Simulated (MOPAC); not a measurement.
# PM6-DH+ run of CH3Cl3Ge (trichloro(methyl)germane)

What is the vertical ionisation energy of CH3Cl3Ge (trichloro(methyl)germane) at PM6-DH+? 

The calculation is run with MOPAC 23.2.5.

11 further runs of the same task are left out: 11 set aside as unsound or not needed.

## Step 1: The structure to begin with

The species is CH3Cl3Ge (8 atoms), meant as a singlet with charge 0. SMILES: `[CH3][Ge]([Cl])([Cl])[Cl]`. The shape was relaxed beforehand at PM6-DH+.

Bond lengths: C1–Ge2 1.879 Å, Ge2–Cl3 2.134 Å, Ge2–Cl4 2.134 Å, Ge2–Cl5 2.134 Å, C1–H6 1.102 Å, C1–H7 1.102 Å, C1–H8 1.102 Å. Some angles: C1–Ge2–Cl3 111.0°, C1–Ge2–Cl4 111.1°, C1–Ge2–Cl5 111.1°, Cl3–Ge2–Cl4 107.8°, Cl3–Ge2–Cl5 107.8°, Cl4–Ge2–Cl5 107.8°, Ge2–C1–H6 112.4°, Ge2–C1–H7 112.4°, Ge2–C1–H8 112.4°, H6–C1–H7 106.4°.

## Step 2: Vibrational wavenumbers at PM6-DH+

File job.mop:

```
CHARGE=0 FORCE THERMO(200,600,200) PM6-DH+ AUX(PRECISION=6) T=10M THREADS=1
CH3Cl3Ge charge 0

C     -0.689306 1    -0.202915 1     0.786987 1
Ge     0.535761 1     0.130943 1    -0.597680 1
Cl     2.167862 1    -1.242712 1    -0.524474 1
Cl    -0.395092 1    -0.060558 1    -2.508888 1
Cl     1.335191 1     2.104890 1    -0.455033 1
H     -1.123125 1    -1.214574 1     0.729570 1
H     -1.538101 1     0.500199 1     0.776105 1
H     -0.228867 1    -0.118545 1     1.784910 1
```

Command:

```
mopac job.mop
```

job.out:

```text
MOPAC v23.2.5
PM6-DH+ CALCULATION RESULTS

 *  PM6-DH+    - CORRECT DISPERSION AND HYDROGEN BOND TERMS USING PM6-DH+
 *
 *
 *
 *                 CHARGE ON SYSTEM = 0
 *
 *
 *
 *  FORCE      - FORCE CALCULATION SPECIFIED
 *  THREADS=1  - MULTI-THREADING NOT USED
 *  AUX        - OUTPUT AUXILIARY INFORMATION
 *  THERMO     - THERMODYNAMIC QUANTITIES TO BE CALCULATED
CHARGE=0 FORCE THERMO(200,600,200) PM6-DH+ AUX(PRECISION=6) T=10M THREADS=1
 CH3Cl3Ge charge 0

   ATOM   CHEMICAL          X               Y               Z
  NUMBER   SYMBOL      (ANGSTROMS)     (ANGSTROMS)     (ANGSTROMS)

     1       C         -0.68930600  *  -0.20291500  *   0.78698700  *
     2      Ge          0.53576100  *   0.13094300  *  -0.59768000  *
     3      Cl          2.16786200  *  -1.24271200  *  -0.52447400  *
[... 4 lines of this table left out ...]
     8       H         -0.22886700  *  -0.11854500  *   1.78491000  *

          CARTESIAN COORDINATES

    NO.       ATOM           X           Y           Z

     1         C         -0.6893     -0.2029      0.7870
     2        Ge          0.5358      0.1309     -0.5977
     3        Cl          2.1679     -1.2427     -0.5245
[... 4 lines of this table left out ...]
     8         H         -0.2289     -0.1185      1.7849

 "Third-Generation Hydrogen-Bonding Corrections for Semiempirical QM Methods and Force Fields"

           Empirical Formula: C H3 Ge Cl3  =     8 atoms

      MOLECULAR POINT GROUP   :   C3v

      RHF CALCULATION, NO. OF DOUBLY OCCUPIED LEVELS = 16

          *********************************************
          *                                           *
          *                 WARNING                   *
          *                                           *
          *********************************************

          Dispersion parameters missing for Germanium

          *********************************************
          *                                           *
          *              END OF WARNING               *
          *                                           *
          *********************************************

          HEAT OF FORMATION =    -104.915621 KCALS/MOLE

          CARTESIAN COORDINATE DERIVATIVES

   NUMBER  ATOM         X            Y            Z

     1       C     -0.000659     0.000135     0.002321
     2      Ge     -0.004148    -0.000835     0.001358
     3      Cl     -0.008781     0.003029    -0.001104
[... 4 lines of this table left out ...]
     8       H      0.005809     0.001708    -0.001651

 DIPOLE           X         Y         Z       TOTAL
 POINT-CHG.    -3.626    -0.001     0.001     3.626
 HYBRID         0.308     0.000    -0.000     0.308
 SUM           -3.318    -0.001     0.001     3.318

          GRADIENT NORM =   0.01914

          MOLECULAR WEIGHT =  193.98

          ROTATIONAL CONSTANTS IN CM(-1)

          A =    0.05276194   B =    0.05275013   C =    0.03965108

           PRINCIPAL MOMENTS OF INERTIA IN UNITS OF 10**(-40)*GRAM-CM**2

          A =      530.5482   B =      530.6670   C =      705.9769

          ORIENTATION OF MOLECULE IN FORCE CALCULATION

    NO.       ATOM         X         Y         Z

     1          C      -2.1470   -0.0001    0.0001
     2         Ge      -0.2683   -0.0001    0.0001
     3         Cl       0.4979    1.9922    0.0001
[... 4 lines of this table left out ...]
     8          H      -2.5673    0.5173   -0.8778

    FIRST DERIVATIVES WILL BE USED IN THE CALCULATION OF SECOND DERIVATIVES

          ESTIMATED TIME TO COMPLETE CALCULATION =        0.75 SECONDS

    FOR POINT-GROUP C3v  THERE ARE   6 UNIQUE SYMMETRY FUNCTIONS.

 STEP:   1 TIME =     0.01 SECS, INTEGRAL =      0.01 TIME LEFT:    599.97
 STEP:   2 TIME =     0.01 SECS, INTEGRAL =      0.02 TIME LEFT:    599.96
 STEP:   3 TIME =     0.01 SECS, INTEGRAL =      0.03 TIME LEFT:    599.96
 STEP:   4 TIME =     0.01 SECS, INTEGRAL =      0.04 TIME LEFT:    599.95
 STEP:   5 TIME =     0.01 SECS, INTEGRAL =      0.05 TIME LEFT:    599.93
 STEP:   6 TIME =     0.01 SECS, INTEGRAL =      0.06 TIME LEFT:    599.93
 STEP:   7 TIME =     0.01 SECS, INTEGRAL =      0.07 TIME LEFT:    599.92
 STEP:   8 TIME =     0.01 SECS, INTEGRAL =      0.07 TIME LEFT:    599.91
 STEP:   9 TIME =     0.01 SECS, INTEGRAL =      0.09 TIME LEFT:    599.90
 STEP:  10                       INTEGRAL =      0.09 TIME LEFT:    599.90
 STEP:  11                       INTEGRAL =      0.09 TIME LEFT:    599.90
 STEP:  12                       INTEGRAL =      0.09 TIME LEFT:    599.90
 STEP:  13                       INTEGRAL =      0.09 TIME LEFT:    599.90
 STEP:  14                       INTEGRAL =      0.09 TIME LEFT:    599.90
 STEP:  15                       INTEGRAL =      0.09 TIME LEFT:    599.90
 STEP:  16 TIME =     0.01 SECS, INTEGRAL =      0.09 TIME LEFT:    599.89
 STEP:  17 TIME =     0.01 SECS, INTEGRAL =      0.11 TIME LEFT:    599.88
 STEP:  18 TIME =     0.01 SECS, INTEGRAL =      0.11 TIME LEFT:    599.87
 STEP:  19                       INTEGRAL =      0.11 TIME LEFT:    599.87
 STEP:  20                       INTEGRAL =      0.11 TIME LEFT:    599.87
 STEP:  21                       INTEGRAL =      0.11 TIME LEFT:    599.87
 STEP:  22                       INTEGRAL =      0.11 TIME LEFT:    599.87
 STEP:  23                       INTEGRAL =      0.11 TIME LEFT:    599.87
 STEP:  24                       INTEGRAL =      0.11 TIME LEFT:    599.87

(To convert to Hartree/Bohr^2, multiply by (10^(-21) x N x a0^2)/(4.184 x 627.51) =  0.0642)

           FORCE MATRIX IN MILLIDYNES/ANGSTROM

                  C  1      Ge  2      Cl  3      Cl  4      Cl  5       H  6
 ------------------------------------------------------------------------------
     C    1   9.727843
    Ge    2   2.190459   5.836158
    Cl    3   0.211359   1.799450   2.222173
    Cl    4   0.211179   1.799953   0.201404   2.222173
    Cl    5   0.211279   1.799949   0.201597   0.201404   2.222173
     H    6   3.517700   0.509522   0.027419   0.027713   0.043417   4.141514
     H    7   3.517784   0.509221   0.043570   0.027562   0.027760   0.421224
     H    8   3.517648   0.509392   0.027760   0.043570   0.027562   0.421592

                  H  7       H  8
 ------------------------------
     H    7   4.141514
     H    8   0.421224   4.141514

          HEAT OF FORMATION =    -104.915621 KCALS/MOLE

          ZERO POINT ENERGY      23.046 KCAL/MOL

           NORMAL COORDINATE ANALYSIS (Total motion = 1 Angstrom)

   Root No.       1         2         3         4         5         6         7         8

                 1 A2      1 E       1 E       1 A1      2 E       2 E       2 A1      3 E

                  82.1     104.4     104.4     140.0     151.6     151.6     371.1     388.4

           1   -0.0000   -0.0001    0.0001    0.1184   -0.0001    0.0001   -0.0839    0.0000
[... 22 lines of this table left out ...]
          24   -0.1644   -0.1523   -0.0288    0.0006    0.0554    0.1977   -0.0039    0.0166

   Root No.       9        10        11        12        13        14        15        16

                 3 E       3 A1      4 E       4 E       5 E       5 E       4 A1      6 E

                 388.4     673.2     881.6     881.6    1210.3    1210.3    1275.9    2669.5

           1    0.0000    0.2649   -0.0000    0.0000    0.0000   -0.0000   -0.0628    0.0000
[... 22 lines of this table left out ...]
          24    0.0034   -0.0040   -0.0474   -0.1135    0.2015    0.1117   -0.1152    0.1739

   Root No.      17        18

                 6 E       5 A1

                2669.5    2766.7

           1    0.0000   -0.0255
[... 22 lines of this table left out ...]
          24   -0.3715    0.2611

           MASS-WEIGHTED COORDINATE ANALYSIS (NORMAL COORDINATES)

   Root No.       1         2         3         4         5         6         7         8

                 1 A2      1 E       1 E       1 A1      2 E       2 E       2 A1      3 E

                  82.1     104.4     104.4     140.0     151.6     151.6     371.1     388.4

           1   -0.0000   -0.0002    0.0002    0.2285   -0.0003    0.0003   -0.1342    0.0000
[... 22 lines of this table left out ...]
          24   -0.2878   -0.1115   -0.0211    0.0004    0.0632    0.2256   -0.0018    0.0058

   Root No.       9        10        11        12        13        14        15        16

                 3 E       3 A1      4 E       4 E       5 E       5 E       4 A1      6 E

                 388.4     673.2     881.6     881.6    1210.3    1210.3    1275.9    2669.5

           1    0.0000    0.8397   -0.0002    0.0002    0.0002   -0.0000   -0.3726    0.0000
[... 22 lines of this table left out ...]
          24    0.0012   -0.0036   -0.0746   -0.1857    0.3394    0.1873   -0.1979    0.2866

   Root No.      17        18

                 6 E       5 A1

                2669.5    2766.7

           1    0.0002   -0.1547
[... 22 lines of this table left out ...]
          24   -0.5481    0.4590

          DESCRIPTION OF VIBRATIONS

 VIBRATION          1    1A2         ATOM PAIR     ENERGY CONTRIBUTION    RADIAL
 FREQUENCY            82.05         C 1 -- H 8         +33.3% (638.3%)      0.0%
 TRANSITION DIPOLE   0.0000         C 1 -- H 6         +33.3% (638.3%)      0.0%
 TRAVEL (Ang.)       0.0000         C 1 -- H 7         +33.3% (638.3%)      0.0%
 REDUCED MASS        0.3317
 EFFECTIVE MASS      1.0296
 FORCE CONSTANT      0.0013

 VIBRATION          3    1E          ATOM PAIR     ENERGY CONTRIBUTION    RADIAL
 FREQUENCY           104.41         C 1 -- Ge2         +29.2% (281.7%)      0.0%
 TRANSITION DIPOLE   0.4135         C 1 -- H 8         +25.7% (264.3%)     12.0%
 TRAVEL (Ang.)       0.2725         C 1 -- H 6         +23.0% (250.1%)     41.0%
 REDUCED MASS        8.6965         C 1 -- H 7         +18.2% (222.5%)     93.8%
 EFFECTIVE MASS     78.4249
 FORCE CONSTANT      0.0559

 VIBRATION          4    1A1         ATOM PAIR     ENERGY CONTRIBUTION    RADIAL
 FREQUENCY           140.04         C 1 -- Ge2         +16.5% (143.5%)    100.0%
 TRANSITION DIPOLE   1.6752         Ge2 -- Cl3         +14.5% (134.3%)      0.4%
 TRAVEL (Ang.)       0.1942         Ge2 -- Cl5         +14.5% (134.3%)      0.4%
 REDUCED MASS       12.7663         Ge2 -- Cl4         +14.5% (134.3%)      0.4%
 EFFECTIVE MASS     99.0024         C 1 -- H 7         +13.4% (129.1%)     14.4%
 FORCE CONSTANT      0.1475         C 1 -- H 6         +13.4% (129.1%)     14.4%
                            C 1 -- H 8         +13.4% (129.1%)     14.3%

 VIBRATION          6    2E          ATOM PAIR     ENERGY CONTRIBUTION    RADIAL
 FREQUENCY           151.63         C 1 -- Ge2         +30.5% (366.1%)      0.0%
 TRANSITION DIPOLE   0.5050         C 1 -- H 7         +24.7% (329.5%)      7.9%
 TRAVEL (Ang.)       0.2891         C 1 -- H 6         +22.1% (311.4%)     54.6%
 REDUCED MASS        5.3221         C 1 -- H 8         +19.3% (291.2%)     94.3%
 EFFECTIVE MASS    118.0161
 FORCE CONSTANT      0.0721

 VIBRATION          7    2A1         ATOM PAIR     ENERGY CONTRIBUTION    RADIAL
 FREQUENCY           371.14         Ge2 -- Cl3         +25.3% ( 60.5%)     80.9%
 TRANSITION DIPOLE   2.3293         Ge2 -- Cl5         +25.3% ( 60.5%)     80.9%
 TRAVEL (Ang.)       0.1365         Ge2 -- Cl4         +25.3% ( 60.5%)     80.9%
 REDUCED MASS        9.7563         C 1 -- Ge2          +6.9% ( 31.6%)    100.0%
 EFFECTIVE MASS     40.9159
 FORCE CONSTANT      0.7918

 VIBRATION          9    3E          ATOM PAIR     ENERGY CONTRIBUTION    RADIAL
 FREQUENCY           388.41         Ge2 -- Cl3         +45.7% ( 84.6%)     96.5%
 TRANSITION DIPOLE   5.6142         Ge2 -- Cl5         +26.5% ( 64.4%)     76.0%
 TRAVEL (Ang.)       0.1031         Ge2 -- Cl4         +13.5% ( 46.0%)     31.4%
 REDUCED MASS       16.3190         C 1 -- Ge2         +10.4% ( 40.4%)      0.0%
 EFFECTIVE MASS     47.6633
 FORCE CONSTANT      1.4505

 VIBRATION         10    3A1         ATOM PAIR     ENERGY CONTRIBUTION    RADIAL
 FREQUENCY           673.23         C 1 -- Ge2         +31.1% (116.4%)    100.0%
 TRANSITION DIPOLE   1.3110         C 1 -- H 7         +22.1% ( 98.3%)     15.1%
 TRAVEL (Ang.)       0.1123         C 1 -- H 6         +22.1% ( 98.3%)     15.0%
 REDUCED MASS        7.9464         C 1 -- H 8         +22.1% ( 98.3%)     15.0%
 EFFECTIVE MASS     19.2360
 FORCE CONSTANT      2.1220

 VIBRATION         12    4E          ATOM PAIR     ENERGY CONTRIBUTION    RADIAL
 FREQUENCY           881.65         C 1 -- H 8         +46.1% ( 91.2%)     10.7%
 TRANSITION DIPOLE   0.8260         C 1 -- H 6         +23.7% ( 65.4%)      5.9%
 TRAVEL (Ang.)       0.3438         C 1 -- H 7         +20.3% ( 60.5%)      3.9%
 REDUCED MASS        0.6470         C 1 -- Ge2          +9.8% ( 42.0%)      0.0%
 EFFECTIVE MASS      3.1123
 FORCE CONSTANT      0.2963

 VIBRATION         14    5E          ATOM PAIR     ENERGY CONTRIBUTION    RADIAL
 FREQUENCY          1210.30         C 1 -- H 7         +50.2% ( 62.0%)      0.5%
 TRANSITION DIPOLE   0.6542         C 1 -- H 8         +33.4% ( 50.5%)      3.2%
 TRAVEL (Ang.)       0.3599         C 1 -- H 6         +11.3% ( 29.4%)     34.6%
 REDUCED MASS        0.4301         C 1 -- Ge2          +5.1% ( 19.8%)      0.0%
 EFFECTIVE MASS      1.5936
 FORCE CONSTANT      0.3712

 VIBRATION         15    4A1         ATOM PAIR     ENERGY CONTRIBUTION    RADIAL
 FREQUENCY          1275.93         C 1 -- H 7         +31.1% ( 54.0%)      1.7%
 TRANSITION DIPOLE   1.0304         C 1 -- H 6         +31.1% ( 54.0%)      1.7%
 TRAVEL (Ang.)       0.3316         C 1 -- H 8         +31.1% ( 54.0%)      1.7%
 REDUCED MASS        0.4805         C 1 -- Ge2          +6.6% ( 24.8%)    100.0%
 EFFECTIVE MASS      2.0601
 FORCE CONSTANT      0.4609

 VIBRATION         17    6E          ATOM PAIR     ENERGY CONTRIBUTION    RADIAL
 FREQUENCY          2669.55         C 1 -- H 8         +49.8% ( 72.8%)     97.8%
 TRANSITION DIPOLE   0.9395         C 1 -- H 7         +48.5% ( 71.8%)     97.1%
 TRAVEL (Ang.)       0.2238         C 1 -- Ge2          +0.9% (  9.7%)      0.0%
 REDUCED MASS        0.5042         C 1 -- H 6          +0.8% (  9.5%)      0.3%
 EFFECTIVE MASS      1.4705
 FORCE CONSTANT      2.1169

 VIBRATION         18    5A1         ATOM PAIR     ENERGY CONTRIBUTION    RADIAL
 FREQUENCY          2766.75         C 1 -- H 8         +33.3% ( 55.5%)     95.6%
 TRANSITION DIPOLE   0.9835         C 1 -- H 6         +33.3% ( 55.5%)     95.6%
 TRAVEL (Ang.)       0.2731         C 1 -- H 7         +33.3% ( 55.5%)     95.6%
 REDUCED MASS        0.3268         C 1 -- Ge2          +0.2% (  4.7%)    100.0%
 EFFECTIVE MASS      1.1416
 FORCE CONSTANT      1.4741

      SYMMETRY NUMBER FOR POINT-GROUP C3v =  3

          SYSTEM IS A GROUND STATE

 CH3Cl3Ge charge 0

          MOLECULE IS NOT LINEAR

          THERE ARE 18 GENUINE VIBRATIONS IN THIS SYSTEM
          THIS THERMODYNAMICS CALCULATION IS LIMITED TO
          MOLECULES WHICH HAVE NO INTERNAL ROTATIONS

                    CALCULATED THERMODYNAMIC PROPERTIES
                                          *
   TEMP. (K)   PARTITION FUNCTION   H.O.F.    ENTHALPY  HEAT CAPACITY ENTROPY
                                   KCAL/MOL   CAL/MOLE    CAL/K/MOL  CAL/K/MOL

 298.00  VIB.     0.2660D+03                  3403.4120    18.5760    22.5161
         ROT.     0.1676D+06                   888.2803     2.9808    26.8861
         INT.     0.4459D+08                  4291.6923    21.5568    49.4022
[... 19 lines of this table left out ...]
         TOT.                      -95.789   14898.7236    33.1284   111.9736

   *: NOTE: HEATS OF FORMATION ARE RELATIVE TO THE
            ELEMENTS IN THEIR STANDARD STATE AT 298K
              (=  Standard Enthalpy of Formation).

            Hvib:  Zero-point energy is not included.
                   frequencies of less than zero cm-1 are not included.
            Hrot = (3/2)RT
            Htra = (3/2)RT + pV = (5/2)RT

            Heat capacity is Cp, not Cv

           FORCE CONSTANT IN CARTESIAN COORDINATES (Millidynes/A)

    ATOM   CHEMICAL       X               Y               Z
   NUMBER   SYMBOL  FORCE CONSTANT  FORCE CONSTANT  FORCE CONSTANT

      1       C        5.182079        5.821661        5.821661
      2      Ge        4.241473        2.835131        2.835130
      3      Cl        0.410676        1.929752        0.124348
[... 4 lines of this table left out ...]
      8       H        1.139797        1.250287        2.765180

 *                    *
 * JOB ENDED NORMALLY *
 *                    *

 TOTAL JOB TIME:             0.16 SECONDS

 == MOPAC DONE ==
```

Wall time 0.18 s (1 thread of Arm Neoverse V2, shared host).

[end of part 1 of 2]
